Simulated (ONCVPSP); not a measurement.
# Er: generating and testing an ONCV potential

Task: generate the file, and judge it by its errors in other configurations, its logarithmic derivatives, its ghosts and its cutoff.

Method: ONCVPSP 4.0.1, PBEsol, scalar-relativistic.

## 1. Starting point

The settings as typed:

* element: erbium (Er, Z = 68)
* type: optimised norm-conserving Vanderbilt (ONCV)
* frozen core: [Kr] 4d10 4f11
* valence charge: 11
* reference configuration: 5s2 5p6 5d1 6s2
* partial waves: 5s+6s: rc 2.25 bohr, ncon 4, nbas 8, qcut 5.9 1/bohr, 2 projectors; 5p: rc 1.75 bohr, ncon 4, nbas 8, qcut 8 1/bohr, 1 projector; 5d: rc 3.35 bohr, ncon 4, nbas 9, qcut 4.3 1/bohr, 1 projector
* local potential: polynomial inside 1.10 bohr (lpopt 5, dvloc0 2 Ha)
* core correction: polynomial model core, fcfact 0.3

## 2. The generation run

Input file Er.dat:

```
# ATOM AND REFERENCE CONFIGURATION
# atsym  z   nc   nv     iexc    psfile
  Er 68.00   10    4  -116133      upf
#
#   n    l    f
    1    0    2.00
    2    0    2.00
    2    1    6.00
    3    0    2.00
    3    1    6.00
    3    2   10.00
    4    0    2.00
    4    1    6.00
    4    2   10.00
    4    3   11.00
    5    0    2.00
    5    1    6.00
    5    2    1.00
    6    0    2.00
#
# PSEUDOPOTENTIAL AND OPTIMIZATION
# lmax
    2
#
#   l,   rc,      ep,       ncon, nbas, qcut
    0    2.25    0.00    4    8    5.90
    1    1.75    0.00    4    8    8.00
    2    3.35    0.00    4    9    4.30
#
# LOCAL POTENTIAL
# lloc, lpopt,  rc(5),   dvloc0
    4    5    1.10    2.00
#
# VANDERBILT-KLEINMAN-BYLANDER PROJECTORs
# l, nproj, debl
    0    2    1.80
    1    1    3.40
    2    1    1.30
#
# MODEL CORE CHARGE
# icmod, fcfact, rcfact
    1    0.30    0.00
#
# LOG DERIVATIVE ANALYSIS
# epsh1, epsh2, depsh
   -4.00    5.00    0.02
#
# OUTPUT GRID
# rlmax, drl
    6.00    0.01
#
# TEST CONFIGURATIONS
# ncnf
    4
# nvcnf
#   n    l    f
    4
    5    0    2.00
    5    1    6.00
    5    2    1.00
    6    0    1.00
#
    4
    5    0    2.00
    5    1    6.00
    5    2    1.00
    6    0    0.00
#
    4
    5    0    2.00
    5    1    6.00
    5    2    0.00
    6    0    0.00
#
    4
    5    0    1.00
    5    1    6.00
    5    2    1.00
    6    0    2.00
#
```

The run is started by

```sh
$ oncvpsp.x < Er.dat > Er.out
```

Output in Er.out (without the consistency checks and plot data):

```text
ONCVPSP  (Optimized Norm-Conservinng Vanderbilt PSeudopotential)
scalar-relativistic version 4.0.1

#   n    l    f        energy (Ha)
    1    0    2.00    -2.1079792E+03
    2    0    2.00    -3.5436406E+02
    2    1    6.00    -3.1346725E+02
    3    0    2.00    -7.9622247E+01
    3    1    6.00    -6.7184724E+01
    3    2   10.00    -5.1614499E+01
    4    0    2.00    -1.5917862E+01
    4    1    6.00    -1.1822622E+01
    4    2   10.00    -6.3387558E+00
    4    3   11.00    -3.4963965E-01
    5    0    2.00    -2.0596544E+00
    5    1    6.00    -1.0942053E+00
    5    2    1.00    -7.7447925E-02
    6    0    2.00    -1.6291379E-01

Reference configufation results
  iterations    35
  all-electron total energy (Ha)   -1.30820034D+04

Begin loop to  construct optimized pseudo wave functions
and semi-local pseudopoentials for all angular momenta

Calculating optimized projector #   1

 for l=   0

    Fraction of norm inside rc  0.979832
    Optimizing pswf for qcut=   5.90 a_B^-1,  ecut=  17.43 Ha
    Residual kinetic energy error=  2.82D-07 Ha

    Energy error per electron        Cutoff
         Ha          eV             Ha
         0.01000     0.27211        4.49
         0.00100     0.02721       10.34
         0.00010     0.00272       12.91
         0.00001     0.00027       14.89

Calculating optimized projector #   2

 for l=   0

    Fraction of norm inside rc  0.095463
    Optimizing pswf for qcut=   5.90 a_B^-1,  ecut=  17.43 Ha
    Residual kinetic energy error=  8.83D-07 Ha

    Energy error per electron        Cutoff
         Ha          eV             Ha
         0.01000     0.27211        3.01
         0.00100     0.02721        9.79
         0.00010     0.00272       12.97
         0.00001     0.00027       15.36

Calculating optimized projector #   1

 for l=   1

    Fraction of norm inside rc  0.750551
    Optimizing pswf for qcut=   8.00 a_B^-1,  ecut=  31.96 Ha
    Residual kinetic energy error=  6.23D-07 Ha

    Energy error per electron        Cutoff
         Ha          eV             Ha
         0.01000     0.27211       14.82
         0.00100     0.02721       20.94
         0.00010     0.00272       25.16
         0.00001     0.00027       28.49

Calculating optimized projector #   1

 for l=   2

    Fraction of norm inside rc  0.712549
    Optimizing pswf for qcut=   4.30 a_B^-1,  ecut=   9.26 Ha
    Residual kinetic energy error=  2.34D-06 Ha

    Energy error per electron        Cutoff
         Ha          eV             Ha
         0.01000     0.27211        4.98
         0.00100     0.02721        6.52
         0.00010     0.00272        7.68
         0.00001     0.00027        9.01

Construct Vanderbilt / Kleinmman-Bylander projectors

B matrix Hermiticity error, ll=   0
   1   2    1.7670E-04

  Orthonormal projector coefficients  1.1031E+01  1.3316E+00

Model core correction analysis
  based on d2Exc/dn_idn_j

d2excae - all-electron derivatives

   -2.586106D-02   -2.267049D-02   -7.534108D-03   -1.495310D-03
   -2.267076D-02   -2.315247D-02   -1.112479D-02   -2.715454D-03
   -7.549061D-03   -1.121320D-02   -1.436396D-02   -9.566202D-03
   -1.523782D-03   -2.894965D-03   -1.013931D-02   -1.080029D-02

d2excps - pseudofunction derivatives with no core correction

   -4.842376D-02   -3.197993D-02   -8.116851D-03   -3.210774D-03
   -3.198073D-02   -3.146564D-02   -1.275193D-02   -3.329180D-03
   -8.131643D-03   -1.283977D-02   -1.692396D-02   -1.041365D-02
   -3.240253D-03   -3.507857D-03   -1.098414D-02   -1.143126D-02

rms 2nd derivative error    6.948573E-03

Polynomial model core charge

d2excps - pseudofunction derivatives with core correction

   -2.726019D-02   -2.182087D-02   -6.595247D-03   -1.793689D-03
   -2.182100D-02   -2.381818D-02   -1.100491D-02   -2.699765D-03
   -6.610077D-03   -1.109321D-02   -1.554724D-02   -9.809890D-03
   -1.822154D-03   -2.879261D-03   -1.038308D-02   -1.082084D-02

rms 2nd derivative error    6.770585E-04

Pseudoatom total energy  -40.117807

Diagnostic tests using Vanderbilt-Kleinman-Bylander pseudopotentials
  1 or more projectors used as specified by nproj input data

   l    rcore       rmatch      e in        delta e   norm test  slope test

   0   2.2562976   2.3248036  -2.0596544   0.0000008   1.0001417   1.0001280
   0   2.2562976   2.3248036  -0.1629138   0.0000008   1.0000285   1.0000261

   1   1.7550164   1.8083025  -1.0942053  -0.0000063   0.9999962   1.0000092

   2   3.3686903   3.4709710  -0.0774479  -0.0000002   0.9999999   1.0000007

 Testing for bound ghosts
   n   l    E NL Schr. Eq   E Basis Diag.   E Cutoff

   1   0       -2.059654       -2.059648     52.12
   2   0       -0.162913       -0.145426     52.12

   2   1       -1.094212       -1.094122     72.31

   3   2       -0.077448       -0.076973     30.35

 Testing for highly-localized positive-energy ghosts
       l    <radius>/rc     E Basis Diag.   E Cutoff

       0        0.317595        0.310908     52.12  WARNING - GHOST(+)

       2        0.630459        6.291983     30.35  WARNING - GHOST(+)

Test configuration 0

   n   l     f        eae           eps        diff
   1   0  2.0000-2107.97920193
   2   0  2.0000 -354.36405516
   2   1  6.0000 -313.46724506
   3   0  2.0000  -79.62224658
   3   1  6.0000  -67.18472397
   3   2 10.0000  -51.61449939
   4   0  2.0000  -15.91786195
   4   1  6.0000  -11.82262235
   4   2 10.0000   -6.33875582
   4   3 11.0000   -0.34963965
   5   0  2.0000   -2.05965437   -2.05965359    7.75D-07
   5   1  6.0000   -1.09420527   -1.09421156   -6.29D-06
   5   2  1.0000   -0.07744793   -0.07744808   -1.59D-07
   6   0  2.0000   -0.16291379   -0.16291303    7.61D-07

    Total energies and differences
      AE_ref= -1.30820034D+04  AE_tst= -1.30820034D+04  dif=  0.00D+00
      PS_ref= -4.01178072D+01  PS_tst= -4.01178072D+01  dif= -7.11D-15
      PSP excitation error=  7.11D-15

Test configuration 1

   n   l     f        eae           eps        diff
   1   0  2.0000-2108.22274407
   2   0  2.0000 -354.60633952
   2   1  6.0000 -313.70960343
   3   0  2.0000  -79.86416839
   3   1  6.0000  -67.42665430
   3   2 10.0000  -51.85641383
   4   0  2.0000  -16.15990274
   4   1  6.0000  -12.06468784
   4   2 10.0000   -6.58080589
   4   3 11.0000   -0.59159833
   5   0  2.0000   -2.30195222   -2.30547137   -3.52D-03
   5   1  6.0000   -1.33633132   -1.33842408   -2.09D-03
   5   2  1.0000   -0.29959691   -0.30029246   -6.96D-04
   6   0  1.0000   -0.36082376   -0.36123400   -4.10D-04

    Total energies and differences
      AE_ref= -1.30820034D+04  AE_tst= -1.30817436D+04  dif=  2.60D-01
      PS_ref= -4.01178072D+01  PS_tst= -3.98577572D+01  dif=  2.60D-01
      PSP excitation error= -2.10D-04

Test configuration 2

   n   l     f        eae           eps        diff
   1   0  2.0000-2108.50940154
   2   0  2.0000 -354.89110229
   2   1  6.0000 -313.99449370
   3   0  2.0000  -80.14795074
   3   1  6.0000  -67.71045509
   3   2 10.0000  -52.14025216
   4   0  2.0000  -16.44398787
   4   1  6.0000  -12.34886428
   4   2 10.0000   -6.86504271
   4   3 11.0000   -0.87561391
   5   0  2.0000   -2.58663577   -2.59727249   -1.06D-02
   5   1  6.0000   -1.61939661   -1.62608653   -6.69D-03
   5   2  1.0000   -0.55497952   -0.55750059   -2.52D-03

    Total energies and differences
      AE_ref= -1.30820034D+04  AE_tst= -1.30812765D+04  dif=  7.27D-01
      PS_ref= -4.01178072D+01  PS_tst= -3.93894655D+01  dif=  7.28D-01
      PSP excitation error= -1.49D-03

Test configuration 3

psatom: WARNING lschvkbb convergence error n,l,iter=   3   2   3
ea(ii),et,emin,emax -7.744808E-02 -8.519289E-02 -8.519289E-02 -8.519289E-02
run_config: WARNING for fully non-local PS atom, stg. 1
 WARNING no output for configuration 4

Test configuration 4

   n   l     f        eae           eps        diff
   1   0  2.0000-2108.48533485
   2   0  2.0000 -354.85349079
   2   1  6.0000 -313.95810795
   3   0  2.0000  -80.09792199
   3   1  6.0000  -67.66065524
   3   2 10.0000  -52.09140746
   4   0  2.0000  -16.39892583
   4   1  6.0000  -12.30505684
   4   2 10.0000   -6.82193342
   4   3 11.0000   -0.82323464
   5   0  1.0000   -2.50859014   -2.55191164   -4.33D-02
   5   1  6.0000   -1.51831545   -1.53956048   -2.12D-02
   5   2  1.0000   -0.40676800   -0.40407843    2.69D-03
   6   0  2.0000   -0.41577354   -0.41910544   -3.33D-03

    Total energies and differences
      AE_ref= -1.30820034D+04  AE_tst= -1.30797283D+04  dif=  2.28D+00
      PS_ref= -4.01178072D+01  PS_tst= -3.78166644D+01  dif=  2.30D+00
      PSP excitation error= -2.61D-02
```

Run time: 6.4 s. Hardware: 1 thread, shared host.

Partial waves on a coarse radial grid (AE all-electron, PS pseudo):

```
r (bohr)    5s AE   5s PS
   0.168   0.3860  0.2095
   0.335  -0.4413  0.4116
   0.503  -0.3844  0.5993
   0.670   0.2821  0.7570
   0.838   0.8051  0.8709
   1.005   1.0356  0.9272
   1.172   1.0535  0.9222
   1.340   0.9548  0.8613
   1.508   0.8087  0.7595
   1.675   0.6569  0.6375
   1.842   0.5184  0.5132
   2.010   0.4001  0.3994
   2.178   0.3042  0.3041
   2.345   0.2291  0.2291
   2.512   0.1711  0.1711
   2.680   0.1268  0.1268
   2.848   0.0935  0.0935
   3.015   0.0688  0.0688
   3.182   0.0504  0.0504
   3.350   0.0368  0.0368
   3.518   0.0268  0.0268
   3.685   0.0195  0.0195
   3.852   0.0142  0.0142
   4.020   0.0103  0.0103
   4.188   0.0074  0.0074
   4.355   0.0054  0.0054
```

Densities times 4π (e/bohr³); a dash where the program caps the true core:

```
r (bohr)  pseudo valence  true core  model core
   0.168           3.489          –       17.18
   0.503           4.457          –       15.24
   0.838           5.987      28.37       9.395
   1.172           5.136      3.841       3.391
   1.508           2.689     0.8143      0.8143
   1.842           1.123     0.2274      0.2274
   2.178          0.4804    0.07241     0.07241
   2.512          0.2434    0.02543     0.02543
   2.848          0.1473   0.009539    0.009539
   3.182          0.1004   0.003811    0.003811
   3.518         0.07113   0.001584    0.001584
   3.852         0.05073  0.0006858   0.0006858
   4.188         0.03577  0.0003038   0.0003038
```

## 3. The configuration tests of the same run

1 test gave no usable energy difference (5s2 5p6 5d0 6s0).

Energies count from the reference configuration 5s2 5p6 5d1 6s2; the error is all-electron less pseudo.

| valence configuration | charge | ΔE all-electron (eV) | error AE − PS (meV) |
| --- | --- | --- | --- |
| 5s2 5p6 5d1 6s1 | +1 | 7.071 | -5.7 |
| 5s2 5p6 5d1 6s0 | +2 | 19.779 | -41 |
| 5s1 5p6 5d1 6s2 | +1 | 61.907 | -710 |

## 4. Scattering by logarithmic derivatives

Taken from the files of the generation run. The phase is arctan(r·R′/R) of the radial function R, unwrapped, with energies in Ha. A pole is an energy at which the radial function vanishes at the test radius. The pseudo phase is shifted by a multiple of π to meet the all-electron one at the reference energy. Levels narrower than the energy grid can be missing from the poles. The last column is the largest difference on the grid between −0.5 and +0.5 Ha.

| channel | radius (bohr) | reference (Ha) | poles AE | poles PS | window around the reference with phases within 0.05 rad (Ha) | largest difference near zero (rad) |
| --- | --- | --- | --- | --- | --- | --- |
| s | 2.28 | -0.16 | -1.94, 2.90 | -1.94, 0.30, 2.94 | below 0.3 | 3.041 |
| p | 1.78 | -1.09 | 0.05 | 0.00, 3.24 | below 1.0 | 0.015 |
| d | 3.41 | -0.08 | 0.10, 1.90, 4.87 | 0.11, 2.21 | below 0.5 | 0.018 |

Phases (rad) along the scan:

```
E (Ha)    s AE    s PS    d AE    d PS
 -3.98   1.352   1.352   1.454   1.454
 -3.50   1.322   1.322   1.445   1.445
 -3.02   1.269   1.269   1.434   1.434
 -2.54   1.114   1.114   1.420   1.420
 -2.06  -1.368  -1.368   1.400   1.400
 -1.58  -1.766  -1.766   1.369   1.369
 -1.10  -1.899  -1.899   1.316   1.316
 -0.62  -2.081  -2.081   1.178   1.179
 -0.14  -2.524  -2.524  -0.676  -0.675
  0.34  -3.603  -6.644  -1.838  -1.820
  0.82  -4.251  -7.385  -3.818  -3.491
  1.30  -4.476  -7.613  -4.550  -4.489
  1.78  -4.583  -7.721  -4.689  -4.643
  2.26  -4.649  -7.788  -4.784  -4.719
  2.74  -4.698  -7.837  -4.960  -4.784
  3.22  -4.740  -7.878  -6.948  -4.883
  3.70  -4.782  -7.920  -7.682  -5.268
  4.18  -4.831  -7.968  -7.785  -7.394
  4.66  -4.903  -8.040  -7.836  -7.697
```

## 5. Plane-wave cutoff and ghosts

Read off the output, the cutoffs (Ha) at which the residual kinetic energy of the hardest occupied pseudo-wave falls to 1 and 0.1 mHa per electron: 21 Ha and 25 Ha.

The program's own ghost test: no bound ghost flagged; GHOST(+) flagged for s at 8.5 eV, d at 171.2 eV.

Cutoff (Ha) at which the first wave of each channel reaches a given error (Ha per electron):

```
  error     s     p    d
1.0e-02   4.5  14.8  5.0
3.2e-03   8.5  18.2  5.8
1.0e-03  10.3  20.9  6.5
3.2e-04  11.7  23.2  7.1
1.0e-04  12.9  25.2  7.7
3.2e-05  13.9  26.8  8.3
1.0e-05  14.9  28.5  9.0
```

## 6. Summary of results

| quantity | value |
| --- | --- |
| cutoffs for 1 and 0.1 mHa per electron, occupied waves | 21 Ha and 25 Ha |
| bound ghosts | none found |
| GHOST(+) flags | s at 8 eV, d at 171 eV |
| largest test error (AE − PS) | -710 meV, for 5s1 5p6 5d1 6s2 (1 test unsolved) |
| largest phase difference near zero energy, channels read | 3.041 rad |
| rms error of d²Exc/dn², without and with the model core | 6.95 and 0.68 mHa |

By total energies transferability is poor: the largest error is 710 meV on 61.9 eV, for 5s1 5p6 5d1 6s2. That test lies far up in energy; among those under 40 eV, nearer to bonding, the largest error is 41 meV. Of the tests 1 gave no usable energy difference, which is a warning in itself. By its cutoff, 21 Ha for the looser tolerance, it is of middling hardness. At the looser tolerance the 5p wave is the slowest; 5s needs 10 Ha. No bound ghost shows below the valence levels. Of the channels read, s scatters worst near zero energy, by up to 3.04 rad. A step near π is an extra or missing state, not a misfit of shape. The pseudo curves have a pole with no partner nearby in the atom's: s at 0.30 Ha. At positive energy that is a spurious or a displaced resonance. The program also flags highly localised states, GHOST(+) (s, d). These are tests on the free atom; a crystal test is still owed.
